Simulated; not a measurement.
# HfMo3Au3: from a guess to a relaxed structure, part 3 of 3

Where does this trial cell of HfMo3Au3 go when cell and atoms are let free?

DFT PBE, scalar-relativistic, plane waves, PAW. Earlier steps stand in the parts before.

**4. Relaxation on the finer mesh**

The end of the coarse run is made exact in the group found at a tolerance of 0.06 Å and reduced to its primitive cell.

Input file input.yaml:

```yaml
crystal:
  lattice:
    - [5.3226210451, 0.0, 0.0]
    - [0.0, 5.3226210451, 0.0]
    - [0.0, 0.0, 5.3226210451]
  atoms:
    - { symbol: Hf, position: [0.0, 0.0, 0.0] }
    - { symbol: Mo, position: [0.5, 0.0, 0.0] }
    - { symbol: Mo, position: [0.0, 0.5, 0.0] }
    - { symbol: Mo, position: [0.0, 0.0, 0.5] }
    - { symbol: Au, position: [0.0, 0.5, 0.5] }
    - { symbol: Au, position: [0.5, 0.0, 0.5] }
    - { symbol: Au, position: [0.5, 0.5, 0.0] }
basis:
  ecutwfc: 420
kpoints:
  mp_grid: { grid: [8, 8, 8] }
hamiltonian:
  xc: pbe
scf:
  occupations: { method: gaussian, width: 0.1 }
output:
  forces: true
  stress: true
  eigenvalues: true
relax:
  adjacent_minimum: "off"
  f_tol: 0.01
  max_steps: 80
  cell: { stress_tol: 0.05 }
```

Launch:

```
$ dft run input.yaml --threads 1 --pin off --max-ram 2048MiB --backend cpu --events-out ev --progress --plain --runs-dir out
```

Log:

```text
Warning: RAYON_NUM_THREADS=1 ignored (pool sized by the plan → 1); use --threads N
Engine: dft, x86_64-unknown-linux-gnu
Pseudopotentials: kind: paw
Pseudopotential: Hf, paw, valence charge 26, recommended cutoff 420 eV (normal), Hf.paw
Pseudopotential: Mo, paw, valence charge 14, recommended cutoff 420 eV (normal), Mo.paw
Pseudopotential: Au, paw, valence charge 19, recommended cutoff 420 eV (normal), Au.paw
Functional definition: PBE
  parameter kappa = 0.804
  parameter beta = 0.06672455060314922
  exchange = pbe_x(kappa = kappa, mu = beta*pi^2/3)
  correlation = pbe_c(beta = beta)
Crystal: 7 atoms, lattice volume = 150.791 Å³
Basis set: ecut = 420 eV, 2945 PW (Γ), exchange–correlation on 72×72×72 points (8 copies of the dense FFT grid, shifted against one another)
Bands: 75, of which v1, the nominal top of the filled ones, is band 63 counted from 1 (62 counted from 0)
Symmetry: 48 space group operations
Space group: Pm-3m (ITA 221), of the structure as read, at distance tolerance 5.3e-5 Å
k-points: 35 of 512
Non-local potential: Hf, projectors of the file, l = 0: 3, l = 1: 2, l = 2: 2, l = 3: 3
Non-local potential: Mo, projectors of the file, l = 0: 3, l = 1: 2, l = 2: 2, l = 3: 1
Non-local potential: Au, projectors of the file, l = 0: 3, l = 1: 2, l = 2: 2, l = 3: 1
PAW form: soft (Blöchl's): semilocal exchange-correlation on the pseudo side does not see the compensation charge
PAW one-centre angular grid: Hf, 590 points (default); XC on 64 Gauss nodes
PAW one-centre angular grid: Mo, 590 points (default); XC on 64 Gauss nodes
PAW one-centre angular grid: Au, 590 points (default); XC on 64 Gauss nodes
Initial density: superposition of atomic densities (neutral atoms: chi_scale 0, normalization atom), corrected by the library's trained network
Initial wavefunctions: pseudopotential atomic-orbital guess
Functional: x = pbe(κ = 0.804, μ = 0.2195149727645171), c = pbe(β = 0.06672455060314922)
SCF iter   1: F=—  HF=-70030.113017 eV  |F-HF|=—  |Δ(HF+E_count)|=         —  Δρ=1.32e-2  dr2=6.64e-1  ethr=1.77e-3  ⟨swp⟩=5.5  Hψ=8416  notcnv=0  defer=4
preconditioner: auto → LDOS  [metal: Δε(μ)=0.007 eV  Ē_g=6.976 eV  σ=0.100 eV  W_gap=0.04  n_scr=56 (ndim 8)  ℏωp=25.1 eV  f_vac=0.043  D(μ)=10.85/eV (n_scr^D=122)  β→1.0]
SCF iter   2: F=—  HF=-70030.041313 eV  |F-HF|=—  |Δ(HF+E_count)|=   7.17e-2  Δρ=1.26e-2  dr2=2.72e-1  ethr=5.31e-4  ⟨swp⟩=2.4  Hψ=4809  notcnv=0  defer=150
SCF iter   3: F=—  HF=-70029.993467 eV  |F-HF|=—  |Δ(HF+E_count)|=   4.78e-2  Δρ=2.22e-3  dr2=1.11e-2  ethr=2.17e-4  ⟨swp⟩=2.0  Hψ=3448  notcnv=0  defer=150
SCF iter   4: F=—  HF=-70029.992082 eV  |F-HF|=—  |Δ(HF+E_count)|=   1.38e-3  Δρ=8.65e-4  dr2=1.50e-3  ethr=8.87e-6  ⟨swp⟩=2.0  Hψ=3543  notcnv=0  defer=142
SCF iter   5: F=—  HF=-70029.991820 eV  |F-HF|=—  |Δ(HF+E_count)|=   2.62e-4  Δρ=3.90e-4  dr2=2.91e-4  ethr=1.20e-6  ⟨swp⟩=2.0  Hψ=4447  notcnv=0  defer=142
SCF iter   6: F=—  HF=-70029.991694 eV  |F-HF|=—  |Δ(HF+E_count)|=   1.26e-4  Δρ=1.86e-4  dr2=5.98e-5  ethr=2.33e-7  ⟨swp⟩=2.0  Hψ=4527  notcnv=0  defer=142
SCF iter   7: F=—  HF=-70029.991714 eV  |F-HF|=—  |Δ(HF+E_count)|=   2.04e-5  Δρ=5.32e-5  dr2=7.46e-6  ethr=4.78e-8  ⟨swp⟩=2.0  Hψ=3731  notcnv=0  defer=141
SCF iter   8: F=—  HF=-70029.991713 eV  |F-HF|=—  |Δ(HF+E_count)|=   6.31e-7  Δρ=2.10e-5  dr2=9.06e-7  ethr=5.97e-9  ⟨swp⟩=2.0  Hψ=3136  notcnv=0  defer=141
SCF iter   9: F=-70029.991713 eV  HF=-70029.991713 eV  |F-HF|=1.72e-8  |Δ(HF+E_count)|=   2.69e-8  Δρ=5.14e-6  dr2=4.11e-8  ethr=8.00e-11  ⟨swp⟩=8.5  Hψ=10376  notcnv=0
SCF 1 converged in 9 iterations: F = -70029.991713 eV  dr2 = 4.11e-8
relax step   1: F+E_penalty+E_count = -70029.99171340 eV  Δ(F+E_penalty+E_count) = +0.000e0 eV  max|allowed force component| = 3.773e-28 eV/Å  Δτ_max = 0.0000 Å  P = +0.195 GPa  Ω = 150.791 Å³  (9 SCF iters, dr2 threshold 1.00e-7 eV, accepted)
Crystal: 7 atoms, lattice volume = 151.376 Å³
Initial density: handed on by an earlier stage of this run
Initial wavefunctions: those handed on with the density
iter 1 solved again at ethr=3.14e-6 eV; its pass at ethr=3.10e-3 eV (dr2=3.92e-3 eV) is discarded
SCF iter   1: F=—  HF=-70029.992251 eV  |F-HF|=—  |Δ(HF+E_count)|=         —  Δρ=8.93e-4  dr2=4.38e-3  ethr=3.14e-6  ⟨swp⟩=2.9  Hψ=9990  notcnv=0
preconditioner: auto → LDOS  [metal: Δε(μ)=0.018 eV  Ē_g=6.928 eV  σ=0.100 eV  W_gap=0.10  n_scr=56 (ndim 8)  ℏωp=25.1 eV  f_vac=0.039  D(μ)=11.63/eV (n_scr^D=122)  β→1.0]
SCF iter   2: F=—  HF=-70029.991538 eV  |F-HF|=—  |Δ(HF+E_count)|=   7.13e-4  Δρ=6.66e-4  dr2=8.46e-4  ethr=3.14e-6  ⟨swp⟩=2.0  Hψ=3563  notcnv=0
SCF iter   3: F=—  HF=-70029.991466 eV  |F-HF|=—  |Δ(HF+E_count)|=   7.23e-5  Δρ=2.24e-4  dr2=1.99e-4  ethr=6.77e-7  ⟨swp⟩=2.0  Hψ=3283  notcnv=0
SCF iter   4: F=—  HF=-70029.991438 eV  |F-HF|=—  |Δ(HF+E_count)|=   2.76e-5  Δρ=1.31e-4  dr2=2.96e-5  ethr=1.59e-7  ⟨swp⟩=2.0  Hψ=3614  notcnv=0
SCF iter   5: F=—  HF=-70029.991443 eV  |F-HF|=—  |Δ(HF+E_count)|=   5.17e-6  Δρ=4.12e-5  dr2=2.79e-6  ethr=2.37e-8  ⟨swp⟩=2.0  Hψ=4599  notcnv=0
SCF iter   6: F=—  HF=-70029.991443 eV  |F-HF|=—  |Δ(HF+E_count)|=   4.41e-7  Δρ=1.40e-5  dr2=3.17e-7  ethr=2.23e-9  ⟨swp⟩=2.0  Hψ=3960  notcnv=0
SCF iter   7: F=-70029.991443 eV  HF=-70029.991443 eV  |F-HF|=3.10e-9  |Δ(HF+E_count)|=   1.31e-8  Δρ=4.03e-6  dr2=1.73e-8  ethr=7.60e-11  ⟨swp⟩=4.4  Hψ=8420  notcnv=0
SCF 2 converged in 7 iterations: F = -70029.991443 eV  dr2 = 1.73e-8
relax step   2: F+E_penalty+E_count = -70029.99144277 eV  Δ(F+E_penalty+E_count) = +2.706e-4 eV  max|allowed force component| = 1.042e-28 eV/Å  Δτ_max = 0.0000 Å  P = -0.252 GPa  Ω = 151.376 Å³  energy of the carried Pulay correction = -1.631e-4 eV  (7 SCF iters, dr2 threshold 9.50e-8 eV, rejected (line search))
Crystal: 7 atoms, lattice volume = 151.046 Å³
iter 1 solved again at ethr=1.00e-6 eV; its pass at ethr=3.10e-3 eV (dr2=1.25e-3 eV) is discarded
SCF iter   1: F=—  HF=-70029.992043 eV  |F-HF|=—  |Δ(HF+E_count)|=         —  Δρ=5.05e-4  dr2=1.39e-3  ethr=1.00e-6  ⟨swp⟩=2.9  Hψ=9963  notcnv=0
preconditioner: auto → LDOS  [metal: Δε(μ)=0.006 eV  Ē_g=6.933 eV  σ=0.100 eV  W_gap=0.04  n_scr=56 (ndim 8)  ℏωp=25.1 eV  f_vac=0.039  D(μ)=11.60/eV (n_scr^D=122)  β→1.0]
SCF iter   2: F=—  HF=-70029.991819 eV  |F-HF|=—  |Δ(HF+E_count)|=   2.24e-4  Δρ=3.76e-4  dr2=2.69e-4  ethr=1.00e-6  ⟨swp⟩=2.0  Hψ=3563  notcnv=0
SCF iter   3: F=—  HF=-70029.991786 eV  |F-HF|=—  |Δ(HF+E_count)|=   3.33e-5  Δρ=1.26e-4  dr2=6.31e-5  ethr=2.15e-7  ⟨swp⟩=2.0  Hψ=3298  notcnv=0
SCF iter   4: F=—  HF=-70029.991799 eV  |F-HF|=—  |Δ(HF+E_count)|=   1.29e-5  Δρ=7.51e-5  dr2=9.56e-6  ethr=5.05e-8  ⟨swp⟩=2.0  Hψ=3621  notcnv=0
SCF iter   5: F=—  HF=-70029.991796 eV  |F-HF|=—  |Δ(HF+E_count)|=   2.68e-6  Δρ=2.31e-5  dr2=8.67e-7  ethr=7.65e-9  ⟨swp⟩=2.0  Hψ=4598  notcnv=0
SCF iter   6: F=—  HF=-70029.991796 eV  |F-HF|=—  |Δ(HF+E_count)|=   1.39e-7  Δρ=7.93e-6  dr2=9.85e-8  ethr=6.94e-10  ⟨swp⟩=2.0  Hψ=4070  notcnv=0
SCF iter   7: F=—  HF=-70029.991796 eV  |F-HF|=—  |Δ(HF+E_count)|=   3.26e-9  Δρ=2.21e-6  dr2=5.43e-9  ethr=7.88e-11  ⟨swp⟩=2.0  Hψ=4340  notcnv=0
SCF iter   8: F=—  HF=-70029.991796 eV  |F-HF|=—  |Δ(HF+E_count)|=   2.04e-9  Δρ=8.27e-7  dr2=1.26e-9  ethr=4.34e-12  ⟨swp⟩=2.0  Hψ=4607  notcnv=0
SCF iter   9: F=-70029.991796 eV  HF=-70029.991796 eV  |F-HF|=1.46e-11  |Δ(HF+E_count)|=  2.91e-11  Δρ=1.63e-7  dr2=4.96e-11  ethr=1.00e-12  ⟨swp⟩=3.1  Hψ=9816  notcnv=0
SCF 3 converged in 9 iterations: F = -70029.991796 eV  dr2 = 4.96e-11
relax step   3: F+E_penalty+E_count = -70029.99179618 eV  Δ(F+E_penalty+E_count) = -8.278e-5 eV  max|allowed force component| = 2.280e-29 eV/Å  Δτ_max = 0.0000 Å  P = -0.001 GPa  Ω = 151.046 Å³  energy of the carried Pulay correction = -7.104e-5 eV  (9 SCF iters, accepted)
Initial wavefunctions: pseudopotential atomic-orbital guess (no wavefunctions were taken with the density)
iter 1 solved again at ethr=9.50e-8 eV; its pass at ethr=3.10e-3 eV (dr2=1.19e-4 eV) is discarded
SCF iter   1: F=—  HF=-70029.991870 eV  |F-HF|=—  |Δ(HF+E_count)|=         —  Δρ=4.50e-6  dr2=6.13e-9  ethr=9.50e-8  ⟨swp⟩=4.0  Hψ=15890  notcnv=0
eigensolver tolerance schedule: the retry pair's looser diagonalisation over-reported the residual by 19365.82 of it (diagonalisation noise at 1.46 of the residual, at the tolerance the schedule requests for it); recorded, not acted on — ethr = c·dr2/N_el stays at c = 1.0e-1
preconditioner: auto → LDOS  [metal: Δε(μ)=0.011 eV  Ē_g=6.935 eV  σ=0.100 eV  W_gap=0.06  n_scr=56 (ndim 8)  ℏωp=25.1 eV  f_vac=0.039  D(μ)=11.60/eV (n_scr^D=122)  β→1.0]
SCF iter   2: F=—  HF=-70029.991879 eV  |F-HF|=—  |Δ(HF+E_count)|=   9.01e-6  Δρ=1.79e-6  dr2=4.03e-9  ethr=4.90e-12  ⟨swp⟩=3.7  Hψ=6516  notcnv=0
SCF iter   3: F=—  HF=-70029.991879 eV  |F-HF|=—  |Δ(HF+E_count)|=   1.37e-9  Δρ=6.27e-7  dr2=3.54e-10  ethr=3.22e-12  ⟨swp⟩=2.0  Hψ=4692  notcnv=0
SCF iter   4: F=—  HF=-70029.991879 eV  |F-HF|=—  |Δ(HF+E_count)|=  1.31e-10  Δρ=2.87e-7  dr2=1.14e-10  ethr=1.00e-12  ⟨swp⟩=2.0  Hψ=4209  notcnv=0
SCF iter   5: F=-70029.991879 eV  HF=-70029.991879 eV  |F-HF|=1.46e-11  |Δ(HF+E_count)|=  1.46e-11  Δρ=1.31e-7  dr2=3.14e-11  ethr=1.00e-12  ⟨swp⟩=4.3  Hψ=8275  notcnv=0
SCF 4 converged in 5 iterations: F = -70029.991879 eV  dr2 = 3.14e-11
relax step   4: F+E_penalty+E_count = -70029.99187874 eV  Δ(F+E_penalty+E_count) = -8.256e-5 eV  max|allowed force component| = 2.017e-29 eV/Å  Δτ_max = 0.0000 Å  P = -0.001 GPa  Ω = 151.046 Å³  stress off target by 1.17e-3 GPa  SCF on the basis re-selected at this cell (its energy is not comparable with the rows above)  (5 SCF iters)
basis re-selected at this cell: Δ(F+E_penalty+E_count) = -8.256e-5 eV, ΔP = -0.000 GPa vs the last step (what re-selecting the basis moved, of the pressure what is left beyond the Pulay correction that the steps carried, after the strain that the cell walked since its last selection, with what the two solves' SCF thresholds leave and, on support functions, any second-order correction that the steps lacked; it is no measure of the basis error at this ecutwfc). This SCF's stress stands 1.17e-3 GPa from its target on what of the cell is left free (relax.cell.stress_tol is 5.00e-2 GPa) and its largest allowed force component is 2.02e-29 eV/Å (relax.f_tol is 1.00e-2 eV/Å): within both
SCF converged after 5 iterations
Free energy (F): -70029.991879 eV
Harris-Foulkes:  -70029.991879 eV  (|F-HF|=1.46e-11)
Internal energy: -70029.933866 eV  (E = F + TS)
E sigma→0 (E₀):  -70029.962872 eV
Entropy (-TS):   -0.058013 eV (-8.288 meV/atom)
Fermi energy:    15.357083 eV
--- Per-component energies (eV) ---
  E_band       = -1376.093465
  E_kinetic    = 3560.609879
  E_local      = -16363.938421  (includes V_loc(G=0)·N_el)
  E_nonlocal   = -593.510330
  E_hartree    = 6945.909069
  E_xc         = -1530.826431
  E_vxc        = -1773.517064  (∫ρ·V_xc dr)
  E_paw        = -45651.850679  (= ΣΔE_a)
  E_vpaw       = -97.559533  (= ΣTr[D̂ρ^β])
  E_aug_tail   = 0.004421  (compensation charges beyond the density's cutoff)
  E_ewald      = -16396.331374
  E_smearing   = -0.058013  (= −TS)
  E_closure    = 0.000000  (closes the sum)
  Σ components = -70029.991879   (vs F -70029.991879, Δ=0.00e0)
--- Forces (eV/Å), atoms counted from 1 ---
  atom   1  Hf     0.00000000    -0.00000000     0.00000000
  atom   2  Mo     0.00000000     0.00000000     0.00000000
  atom   3  Mo     0.00000000     0.00000000     0.00000000
  atom   4  Mo    -0.00000000    -0.00000000    -0.00000000
  atom   5  Au     0.00000000     0.00000000     0.00000000
  atom   6  Au    -0.00000000     0.00000000    -0.00000000
  atom   7  Au     0.00000000     0.00000000     0.00000000
  max |Σ_I F_I| component: 5.97e-29 eV/Å
--- Stress (GPa, compression-positive) ---
       -0.001170       0.000000      -0.000000
        0.000000      -0.001170       0.000000
        0.000000       0.000000      -0.001170
  P = ⅓ Tr σ = -0.0012 GPa (-0.012 kbar)
--- Band table (eV; the first three rows and the last of 35) ---
  k-point 0: bands = ["-90.2242", "-90.2241", "-90.2241", "-45.8508", "-45.5849", "-45.5849", "-45.5201", "-41.7560", "-41.7560", "-41.7560", "-41.7556", "-41.7556", "-41.7556", "-41.4062", "-41.4062", "-41.4062", "-19.7808", "-19.7808", "-19.7808", "-19.7651", "-19.7651", "-19.7651", "-19.6117", "-19.6117", "-19.6117", "-14.4463", "-14.4463", "-14.4463", "4.2458", "4.2466", "4.2466", "4.2466", "4.2493", "4.2493", "4.2493", "8.3007", "9.7427", "9.7427", "9.8532", "9.8532", "9.8532", "9.9065", "9.9658", "9.9658", "10.6941", "10.6941", "10.6941", "11.1972", "12.0478", "12.0478", "12.0478", "12.1504", "13.1237", "13.1237", "13.4948", "13.4948", "14.3756", "14.3756", "14.3756", "15.4991", "15.4991", "15.4991", "16.2297", "16.2297", "16.2297", "16.3735", "16.3735", "16.3735", "18.1999", "19.5879", "19.5879", "19.8095", "19.8095", "19.8095", "20.8213"]
  k-point 1: bands = ["-90.2242", "-90.2241", "-90.2241", "-45.8483", "-45.5852", "-45.5852", "-45.5229", "-41.7560", "-41.7560", "-41.7556", "-41.7556", "-41.7554", "-41.7550", "-41.4062", "-41.4062", "-41.4062", "-19.7816", "-19.7800", "-19.7800", "-19.7675", "-19.7654", "-19.7654", "-19.6123", "-19.6123", "-19.6018", "-14.4670", "-14.4467", "-14.4467", "4.2458", "4.2462", "4.2462", "4.2465", "4.2474", "4.2491", "4.2491", "8.4032", "9.7655", "9.7733", "9.8764", "9.9217", "9.9217", "9.9251", "10.0060", "10.0716", "10.6686", "10.7393", "10.7393", "11.2262", "11.9836", "11.9836", "12.0487", "12.1747", "13.0796", "13.1319", "13.4823", "13.5367", "14.2231", "14.2231", "14.3690", "15.3330", "15.4310", "15.4310", "16.2031", "16.2031", "16.2272", "16.3676", "16.5515", "16.5515", "17.6333", "19.5144", "19.5432", "19.7485", "19.7485", "19.7853", "20.7635"]
  k-point 2: bands = ["-90.2242", "-90.2241", "-90.2241", "-45.8418", "-45.5860", "-45.5859", "-45.5298", "-41.7560", "-41.7560", "-41.7557", "-41.7557", "-41.7540", "-41.7535", "-41.4062", "-41.4062", "-41.4062", "-19.7843", "-19.7777", "-19.7777", "-19.7732", "-19.7661", "-19.7661", "-19.6138", "-19.6138", "-19.5770", "-14.5172", "-14.4476", "-14.4476", "4.2429", "4.2450", "4.2450", "4.2456", "4.2463", "4.2488", "4.2488", "8.6753", "9.7352", "9.7989", "9.9383", "9.9398", "10.1139", "10.1139", "10.2168", "10.4601", "10.5994", "10.8537", "10.8537", "11.3063", "11.8078", "11.8078", "12.0509", "12.1240", "12.8679", "13.1585", "13.4613", "13.8541", "13.8541", "13.9106", "14.3532", "14.8927", "15.4310", "15.4310", "15.9586", "15.9586", "16.2213", "16.3539", "16.4053", "17.0701", "17.0701", "19.0607", "19.4763", "19.4763", "19.4996", "19.7690", "20.5494"]
  k-point 34: bands = ["-90.2241", "-90.2241", "-90.2241", "-45.7840", "-45.5912", "-45.5912", "-45.5912", "-41.7532", "-41.7532", "-41.7532", "-41.7502", "-41.7502", "-41.7502", "-41.4094", "-41.4046", "-41.4046", "-19.8040", "-19.8040", "-19.8040", "-19.7652", "-19.7652", "-19.7652", "-19.5676", "-19.5267", "-19.5267", "-14.5941", "-14.5941", "-14.5941", "4.2344", "4.2344", "4.2344", "4.2417", "4.2417", "4.2417", "4.2451", "10.3077", "10.6669", "10.6669", "10.6669", "10.8651", "10.8651", "10.8651", "11.1936", "11.1936", "11.4775", "11.4775", "11.4775", "11.7784", "11.7784", "11.7784", "12.5848", "12.5848", "12.5848", "12.8961", "13.3847", "13.3847", "13.3847", "13.8562", "13.8562", "13.8562", "14.8490", "14.8490", "14.8490", "15.2124", "15.2124", "15.5061", "15.7596", "15.7596", "15.7596", "17.1297", "17.1297", "17.1297", "17.5103", "17.5103", "17.9053"]
--- Relaxed structure (3 steps of the walk, 2 accepted, 1 SCFs on fresh bases) ---
  F+E_penalty+E_count = -70029.99187874 eV   max|allowed force component| = 2.017e-29 eV/Å   (the final SCF, on the basis selected at the relaxed cell)
  cell:  # Å, volume = 151.0456 Å³
    - [5.325609431953887, 1.2839532962581571e-33, 0.0]
    - [1.2839532962581571e-33, 5.325609431953887, 0.0]
    - [0.0, 0.0, 5.325609431953887]
  atoms:
    - { symbol: Hf, position: [-7.992193565267087e-47, -3.85505807265824e-46, -1.56709677750335e-47] }
    - { symbol: Mo, position: [0.5, -7.834407918222244e-47, -1.2536774220026796e-46] }
    - { symbol: Mo, position: [-1.198831192005913e-45, 0.5, -1.4730709708531488e-46] }
    - { symbol: Mo, position: [-1.0342838731522107e-45, 3.1341935550066985e-47, 0.5] }
    - { symbol: Au, position: [-2.9930688329496444e-46, 0.5, 0.5] }
    - { symbol: Au, position: [0.5, 4.481905687059401e-46, 0.5] }
    - { symbol: Au, position: [0.5, 0.5, 4.231161299259044e-46] }
```

It took 83 s on 1 thread of Intel Xeon Platinum 8375C at 2.90GHz (Ice Lake), shared host; peak memory 0.67 GiB.

Relaxation path:

| step | E - E(step 1) (eV/cell) | largest force component (eV/Å) | pressure (GPa) | volume (Å³) |
| --- | --- | --- | --- | --- |
| 1 | 0.0000 | 0.0000 | 0.19 | 150.79 |
| 2 | 0.0003 | 0.0000 | -0.25 | 151.38 |
| 3 | -0.0001 | 0.0000 | 0.00 | 151.05 |
| 4 | -0.0002 | 0.0000 | 0.00 | 151.05 |

Step 1 is the start. Step 4 repeats the geometry before it on a plane-wave basis chosen anew for that cell, so its energy need not be comparable with the rows above. Step 2 was tried and not accepted.

|  | before | after | change |
| --- | --- | --- | --- |
| a (Å) | 5.323 | 5.326 | +0.1 % |
| b (Å) | 5.323 | 5.326 | +0.1 % |
| c (Å) | 5.323 | 5.326 | +0.1 % |
| volume (Å³/atom) | 21.54 | 21.58 | +0.2 % |
| shortest distance (Å) | 2.661 | 2.663 | +0.1 % |
| space group (0.01 Å) | Pm-3m | Pm-3m | same |

Forces and stress were held to the start's 48 operations: a distortion of lower symmetry was not tested.

**5. Results**

The summary covers parts 1 to 3. Changes of volume or cell count from the first structure of part 1.

| quantity | value |
| --- | --- |
| symmetry at the end (tolerance 0.05 Å) | space group Pm-3m (No. 221) |
| conventional cell | a = 5.326 Å, b = 5.326 Å, c = 5.326 Å, α = 90.00°, β = 90.00°, γ = 90.00° |
| volume | 21.58 Å³/atom |
| energy over the elements | +1.06 eV/atom |
| gap on the mesh | none (metal) |

The space group Pm-3m (No. 221) is kept, and the volume per atom grows by 9.6 % from the first guess. With a positive formation energy it can't be a ground state. No finished test with a distortion of lower symmetry is shown, so the end may be a saddle point. Spin-orbit coupling is left out for Au, Hf.
